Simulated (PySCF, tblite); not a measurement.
# C5H11B2BrSi: geometry, infrared bands and NMR shifts

What infrared bands and NMR shifts should C5H11B2BrSi (`C#CB[Si@@H](BBr)C(C)C`) show?

Computed with tblite 0.8.0 and PySCF 2.14.0, with density-fitted response routines of our own, on a single molecule in the gas phase. Atoms count from 0, in the outputs and in this text.

## 1. Starting geometry

20 atoms, charge 0, multiplicity 1; geometry from: force field or distance geometry start.

Bonds of the start (Å): C0–C1 1.20, C1–B2 1.55, B2–Si3 1.95, Si3–B4 1.94, B4–Br5 2.01, Si3–C6 1.88, C6–C7 1.53, C6–C8 1.53, C0–H9 1.05, B2–H10 1.17, Si3–H11 1.48, B4–H12 1.18, C6–H13 1.11, C7–H14 1.12, C7–H15 1.10, C7–H16 1.11, C8–H17 1.12, C8–H18 1.11, C8–H19 1.12.

## 2. Relaxing the molecule with GFN2-xTB

What the job is given:

```
{"job": {"kind": "relax", "xc": "GFN2-xTB", "basis": "xTB"}, "charge": 0, "multiplicity": 1}
C      2.629400     0.622500    -2.532900
C      2.410400     0.141600    -1.459400
B      2.158100    -0.485000    -0.068900
Si     0.577600     0.056200     0.929900
B      0.734600     1.929000     1.396700
Br     0.745100     3.307400    -0.062400
C     -0.983400    -0.251400    -0.077300
C     -1.088300    -1.727300    -0.453100
C     -2.217300     0.189500     0.708400
H      2.796400     1.053600    -3.477900
H      2.859100    -1.326400     0.343500
H      0.514200    -0.741600     2.180400
H      0.754200     2.265800     2.531700
H     -0.907500     0.349600    -1.005900
H     -2.013700    -1.893100    -1.060600
H     -0.223100    -2.037000    -1.057900
H     -1.140700    -2.368500     0.453400
H     -3.138900     0.016800     0.101400
H     -2.313400    -0.370400     1.665200
H     -2.158000     1.279400     0.942600
```

Command:

```bash
$ OMP_NUM_THREADS=1 python probes_run.py task.json out
```

One launch serves the whole session: the jobs run in the order shown.

Log:

```text
step      E/eV     max force
  0    -666.61427    2.613
  1    -666.72320    4.302
  2    -666.87342    0.829
  3    -666.91590    0.526
  4    -666.93857    0.409
  5    -666.95016    0.341
  6    -666.96316    0.266
  7    -666.97010    0.241
  8    -666.97651    0.234
  9    -666.98019    0.208
 10    -666.98261    0.123
 11    -666.98409    0.123
 12    -666.98529    0.122
 13    -666.98634    0.103
 14    -666.98709    0.075
 15    -666.98752    0.048
 16    -666.98779    0.051
 17    -666.98805    0.057
 18    -666.98833    0.054
 19    -666.98859    0.046
 20    -666.98880    0.039
 21    -666.98901    0.060
 22    -666.98929    0.080
 23    -666.98962    0.085
 24    -666.98992    0.066
 25    -666.99018    0.039
 26    -666.99040    0.038
 27    -666.99062    0.058
 28    -666.99088    0.071
 29    -666.99120    0.070
 30    -666.99159    0.059
 31    -666.99207    0.076
 32    -666.99256    0.069
 33    -666.99301    0.056
 34    -666.99346    0.066
 35    -666.99397    0.074
 36    -666.99453    0.075
 37    -666.99502    0.061
 38    -666.99536    0.045
 39    -666.99566    0.061
 40    -666.99602    0.074
 41    -666.99641    0.069
 42    -666.99672    0.041
 43    -666.99691    0.029
 44    -666.99705    0.032
 45    -666.99718    0.036
 46    -666.99729    0.027
 47    -666.99736    0.017
 48    -666.99743    0.021
 49    -666.99750    0.028
 50    -666.99759    0.027
 51    -666.99767    0.021
 52    -666.99773    0.023
 53    -666.99780    0.024
 54    -666.99791    0.036
 55    -666.99808    0.041
 56    -666.99829    0.041
 57    -666.99850    0.030
 58    -666.99869    0.028
 59    -666.99889    0.036
 60    -666.99910    0.033
 61    -666.99924    0.020
 62    -666.99931    0.017
 63    -666.99935    0.016
 64    -666.99941    0.022
 65    -666.99948    0.024
 66    -666.99954    0.020
 67    -666.99960    0.019
 68    -666.99964    0.018
 69    -666.99969    0.017
 70    -666.99973    0.015
 71    -666.99977    0.015
 72    -666.99980    0.016
 73    -666.99983    0.015
 74    -666.99985    0.011
 75    -666.99986    0.008
```

The steps of the relaxation: (not every step is listed)

```
step  energy from step 0 (eV)  largest force (eV/Å)
   0                   0.0000                2.6133
   1                  -0.1089                4.3018
   2                  -0.2591                0.8289
   3                  -0.3016                0.5257
   4                  -0.3243                0.4094
   5                  -0.3359                0.3409
   6                  -0.3489                0.2663
   7                  -0.3558                0.2410
   8                  -0.3622                0.2344
  14                  -0.3728                0.0748
  20                  -0.3745                0.0391
  26                  -0.3761                0.0381
  32                  -0.3783                0.0689
  38                  -0.3811                0.0449
  44                  -0.3828                0.0324
  50                  -0.3833                0.0272
  56                  -0.3840                0.0414
  62                  -0.3850                0.0173
  68                  -0.3854                0.0176
  70                  -0.3855                0.0154
  71                  -0.3855                0.0146
  72                  -0.3855                0.0159
  73                  -0.3856                0.0152
  74                  -0.3856                0.0109
  75                  -0.3856                0.0081
```

Close pairs (by a distance rule), those that changed most:

```
  bond  before (Å)  after (Å)  change (Å)
B4–Br5       2.007      1.869      -0.138
 C1–B2       1.546      1.490      -0.056
Si3–C6       1.883      1.937      +0.054
Si3–B4       1.936      1.972      +0.036
C7–H14       1.119      1.090      -0.029
C8–H19       1.116      1.089      -0.028
C8–H17       1.117      1.090      -0.027
B2–Si3       1.946      1.973      +0.027
```

The end geometry stands in the next job.

## 3. Vibrational analysis with GFN2-xTB

What the job is given:

```
{"job": {"kind": "ir", "xc": "GFN2-xTB", "basis": "xTB"}, "charge": 0, "multiplicity": 1}
C      2.497019     0.610840    -2.453816
C      2.387517     0.058013    -1.383886
B      2.186046    -0.557416    -0.041902
Si     0.624958     0.042028     1.005458
B      0.787279     1.969547     1.390066
Br     0.478446     3.215717     0.031840
C     -0.957441    -0.249077    -0.073284
C     -1.072899    -1.710323    -0.492970
C     -2.224552     0.191376     0.652940
H      2.607543     1.083498    -3.387117
H      2.965666    -1.335302     0.356157
H      0.384697    -0.741207     2.246065
H      1.146245     2.417831     2.414898
H     -0.861473     0.353975    -0.983511
H     -1.961224    -1.867301    -1.104925
H     -0.202783    -2.019792    -1.069516
H     -1.148569    -2.353760     0.381495
H     -3.103799     0.019616     0.032178
H     -2.348498    -0.369010     1.577835
H     -2.189327     1.251426     0.898958
```

Log:

```text
mode    cm-1     km/mol
  1      21.8      0.27
  2      34.3      2.36
  3      44.9      0.06
  4      58.3      0.78
  5      76.5      0.75
  6      96.0      2.44
  7     133.1      0.69
  8     209.0      1.04
  9     223.4      0.02
 10     247.1      1.38
 11     261.5      1.82
 12     280.8      5.02
 13     309.9      4.54
 14     371.7      2.85
 15     412.5     13.25
 16     536.0     23.13
 17     545.1     22.27
 18     585.0     14.15
 19     605.5     42.09
 20     632.2     31.68
 21     648.9     21.24
 22     676.2     73.25
 23     683.9     21.94
 24     708.3      8.66
 25     760.2     23.02
 26     912.7     18.31
 27     946.0      5.66
 28     946.3      8.75
 29     991.6      0.41
 30    1034.5     52.25
 31    1049.2    114.02
 32    1079.6     20.96
 33    1134.9      1.78
 34    1177.0      2.66
 35    1261.7      8.72
 36    1310.2      0.47
 37    1414.0      5.66
 38    1426.7      2.09
 39    1498.6      1.20
 40    1507.9      2.11
 41    1510.7      0.25
 42    1515.4      4.10
 43    2083.3    461.50
 44    2162.8     20.24
 45    2610.3     95.38
 46    2634.5    118.50
 47    2914.1     50.17
 48    2996.7      2.74
 49    3001.0     85.57
 50    3013.3     29.35
 51    3017.5     46.40
 52    3023.8     21.28
 53    3026.2     33.40
 54    3362.4      1.14
```

Which atoms move in the most intense modes:

```
cm⁻¹  km/mol                         atoms
 676    73.2            H11 55 %, Si3 14 %
1034    52.2  H13 36 %, H14 11 %, H16 10 %
1049   114.0             H12 67 %, B4 17 %
2083   461.5                      H11 97 %
2610    95.4                      H12 92 %
2634   118.5                      H10 92 %
2914    50.2                      H13 93 %
3001    85.6            H17 56 %, H14 30 %
```

## 4. Shielding tensors: PBE0/pcSseg-1

The job, as its differences from that of step 3:

```diff
@@ -1,2 +1,2 @@
-{"job": {"kind": "ir", "xc": "GFN2-xTB", "basis": "xTB"}, "charge": 0, "multiplicity": 1}
+{"job": {"kind": "nmr", "xc": "PBE0", "basis": "pcSseg-1"}, "charge": 0, "multiplicity": 1}
 C      2.497019     0.610840    -2.453816
```

Level: GIAO PBE0/pcSseg-1 NMR shielding, non-relativistic, gas phase.

Log:

```text
coarse grid: 77200 points
cycle   1  E = -3109.3159699354  dE = -4.126e-01  |g| = 8.198e-01  |ddm| = 4.076e+00
cycle   2  E = -3109.2890967868  dE =  2.687e-02  |g| = 6.660e-01  |ddm| = 1.050e+00
cycle   3  E = -3109.3616692862  dE = -7.257e-02  |g| = 2.849e-01  |ddm| = 7.523e-01
cycle   4  E = -3109.3795652249  dE = -1.790e-02  |g| = 1.133e-01  |ddm| = 2.548e-01
cycle   5  E = -3109.3827078397  dE = -3.143e-03  |g| = 2.589e-02  |ddm| = 1.012e-01
cycle   6  E = -3109.3828785563  dE = -1.707e-04  |g| = 5.613e-03  |ddm| = 2.726e-02
cycle   7  E = -3109.3828862369  dE = -7.681e-06  |g| = 1.055e-03  |ddm| = 6.437e-03
final grid: 162552 points
cycle   8  E = -3109.3828980294  dE =  5.112e-08  |g| = 1.314e-03  |ddm| = 4.145e-03
cycle   9  E = -3109.3828973119  dE =  7.175e-07  |g| = 2.059e-03  |ddm| = 3.180e-03
cycle  10  E = -3109.3828984700  dE = -1.158e-06  |g| = 5.065e-04  |ddm| = 1.956e-03
cycle  11  E = -3109.3828985348  dE = -6.476e-08  |g| = 5.462e-05  |ddm| = 3.578e-04
cycle  12  E = -3109.3828985354  dE = -6.557e-10  |g| = 1.402e-05  |ddm| = 6.624e-05
converged SCF energy = -3109.3828985354

GIAO shielding tensors (ppm)
atom      isotropic    diamagn.    paramagn.     s11        s22        s33       span
  0 C        9.680     261.916    -252.236     -9.520     13.186     25.374     34.894
  1 C       85.220     256.831    -171.612    -20.463    -18.653    294.774    315.237
  2 B        5.005     197.665    -192.660   -127.668      0.589    142.092    269.760
  3 Si     382.308     882.640    -500.332    338.161    370.636    438.127     99.966
  4 B       -7.173     195.580    -202.753   -119.630    -23.146    121.257    240.887
  5 Br    1744.186    3126.394   -1382.209    895.553   1335.861   3001.143   2105.591
  6 C      160.121     251.498     -91.377    154.438    156.840    169.085     14.646
  7 C      161.183     248.472     -87.290    141.886    156.164    185.498     43.612
  8 C      161.649     247.380     -85.732    143.111    156.236    185.599     42.488
  9 H       23.868      33.713      -9.845     20.674     24.253     26.677      6.003
 10 H       22.629      28.561      -5.931     14.664     25.984     27.240     12.577
 11 H       27.474      30.782      -3.308     24.451     25.932     32.039      7.588
 12 H       22.109      28.914      -6.806     16.902     23.313     26.111      9.209
 13 H       29.517      35.025      -5.509     25.854     28.185     34.511      8.657
 14 H       30.564      30.631      -0.067     26.360     27.643     37.687     11.327
 15 H       30.701      31.733      -1.032     25.642     30.166     36.296     10.654
 16 H       30.741      31.014      -0.272     26.886     29.141     36.196      9.310
 17 H       30.595      30.084       0.511     26.677     27.431     37.678     11.001
 18 H       30.843      30.463       0.380     27.103     29.044     36.381      9.278
 19 H       30.514      31.018      -0.504     24.988     31.067     35.486     10.498
```

Run time: 2.5 min. Hardware: 1 thread of Intel Xeon at 2.70GHz, shared host; peak memory 1.1 GiB.

The references, computed at this level on geometries of the same kind, shield at (ppm): ¹H TMS 31.72, ¹³C TMS 186.9, ²⁹Si TMS 349.2, ¹¹B BF3·OEt2 100.1, ⁷⁹Br HBr 2622. Their shielding less the atom's gives the shift. The references are single molecules in the gas phase. Atoms listed in one row are averaged.

```
        atoms                             environment  σ (ppm)  δ (ppm)  δ scaled to CDCl3
           C0                  terminal alkyne carbon      9.7    177.2              171.1
           C1                           alkyne carbon     85.2    101.7               97.3
           C6                     sp3 CH bonded to Si    160.1     26.8               24.2
           C7                           methyl carbon    161.2     25.7               23.2
           C8                           methyl carbon    161.6     25.3               22.8
          H12    hydrogen on a boron bonded to Br, Si    22.11     9.61                  –
          H10     hydrogen on a boron bonded to C, Si    22.63     9.09                  –
           H9    hydrogen on a terminal alkyne carbon    23.87     7.85               7.51
          H11  hydrogen on a silicon bonded to C, 2 B    27.47     4.24                  –
          H13      hydrogen on an sp3 CH bonded to Si    29.52     2.20               2.18
H17, H18, H19             hydrogen on a methyl carbon    30.65     1.07               1.11
H14, H15, H16             hydrogen on a methyl carbon    30.67     1.05               1.09
           B4               boron bonded to Br, Si, H     -7.2    107.2                  –
           B2                boron bonded to C, Si, H      5.0     95.1                  –
          Si3             silicon bonded to C, 2 B, H    382.3    -33.1                  –
          Br5                     bromine bonded to B     1744      878                  –
```

The scaled column applies a straight-line fit of computed shieldings to shifts measured in CDCl3, with any fitted terms for Cl, Br or S neighbours (root-mean-square error 0.16 ppm for H, 1.9 ppm for C).

Charges from the same density, by scheme (e):

```
atoms  Mulliken    IAO  Hirshfeld  ESP fit
   C0     -0.22  -0.16      -0.05    -0.30
   C1     -0.02  -0.11      -0.11    -0.18
   B2      0.04  -0.12       0.09     0.30
  Si3      0.41   0.58       0.20     0.11
   B4      0.00  -0.23       0.05     0.11
  Br5     -0.17   0.05       0.00    -0.09
   C6     -0.62  -0.32      -0.10     0.50
   C7     -0.23  -0.41      -0.12    -0.53
   C8     -0.22  -0.41      -0.12    -0.54
```

Mayer bond orders: C0–C1 2.42, C1–B2 1.10, B2–Si3 0.94, Si3–B4 0.92, B4–Br5 1.20, Si3–C6 0.88, C6–C7 1.04, C6–C8 1.04.

The fields below are evaluated on a grid from the run's orbitals.

Frontier orbitals at PBE0/pcSseg-1, with the share of their density that lies nearest to each atom:

```
orbital  energy (eV)                      lies on
   HOMO        -7.30  Br5 26 %; Si3 14 %; C0 13 %
   LUMO        -2.94    B2 34 %; B4 16 %; C0 14 %
```

ELF in a plane through or near 5 of the atoms.

Ten even steps from '0' (0.00) to '9' (1.00):
```
0000000000000000000000000000
0000000000000000000000000000
0000000000001100000000000000
0000000000147720000000000000
0000000000389940000000000000
0000000001341220000000000000
0000000001207152000000000000
0000000000279972002453000000
0000012100134244117999200000
0000135664342288658999200000
0001357538533476541442000000
0001457427610038850000000000
0001356666400364534100000000
0000023443004999565200000000
0000000100005998344100000000
0000000000000230000000000000
0000000000000000000000000000
0000000000000000000000000000
0000000000000000000000000000
0000000000000000000000000000
```
The map spans 12.8 Å across and 12.1 Å up, centred on the molecule. Atoms in the plane (x, y in Å): C1 (-2.7, -0.7), B4 (-0.7, 2.4), C7 (1.2, -1.7), H15 (0.3, -2.3), H18 (2.8, 0.6).

log10 of the density (e/Å³) in the same plane.

Ten even steps from '0' (-4.0) to '9' (1.2):
```
0000000000000000000000000000
0000000000111110000000000000
0000000012233322100000000000
0000000123455543210000000000
0000000234567653210000000000
0000001234677754322211000000
0000001234679765433332100000
0000112334567765555554210000
0001234444566666667775320000
0012345666666677777876421000
0023456787666677776654320000
0023457787655567775443210000
0023456666544578986532100000
0012334444435687776532000000
0000123333234566665432000000
0000000110012344333210000000
0000000000000122211100000000
0000000000000000000000000000
0000000000000000000000000000
0000000000000000000000000000
```
The map spans 12.8 Å across and 12.1 Å up, centred on the molecule. Atoms in the plane (x, y in Å): C1 (-2.7, -0.7), B4 (-0.7, 2.4), C7 (1.2, -1.7), H15 (0.3, -2.3), H18 (2.8, 0.6).

On the surface of density 0.002 e/bohr³ the electrostatic potential runs from -0.59 V near C0 to 1.51 V near H9.

## 5. What came out

```
                                                              quantity                                         value
                             strongest single infrared mode (GFN2-xTB)                         2083 cm⁻¹, 462 km/mol
                                          zero-point energy (GFN2-xTB)                                 91.1 kcal/mol
                                ¹³C shifts against TMS (PBE0/pcSseg-1)            177.2, 101.7, 26.8, 25.7, 25.3 ppm
¹H shifts against TMS (PBE0/pcSseg-1, means over atoms taken as alike)  9.61, 9.09, 7.85, 4.24, 2.20, 1.07, 1.05 ppm
                           ¹¹B shifts against BF3·OEt2 (PBE0/pcSseg-1)                               107.2, 95.1 ppm
                               ²⁹Si shifts against TMS (PBE0/pcSseg-1)                                     -33.1 ppm
                               ⁷⁹Br shifts against HBr (PBE0/pcSseg-1)                                       878 ppm
                                 surface potential, least and greatest                            -0.59 V and 1.51 V
```

What this shows: The optimisation took 75 steps and gained 0.386 eV; among the close pairs (by a distance rule), B4–Br5 changed most, from 2.007 to 1.869 Å. All 54 modes are real, so the xTB geometry is a minimum. The strongest single mode, at 2083 cm⁻¹, moves mainly H11. Unscaled tight-binding wavenumbers are off by several per cent, some by more. Its intensities can rank the bands wrongly. At PBE0/pcSseg-1: The widest tensor belongs to Br5: span 2106 ppm, with a paramagnetic part of -1382 ppm. By nearest atom (PBE0/pcSseg-1), the HOMO sits on Br5 26 %; Si3 14 % and the LUMO on B2 34 %; B4 16 %. Spin-orbit coupling is left out, which matters for shieldings and couplings at and beside the heavy atoms.
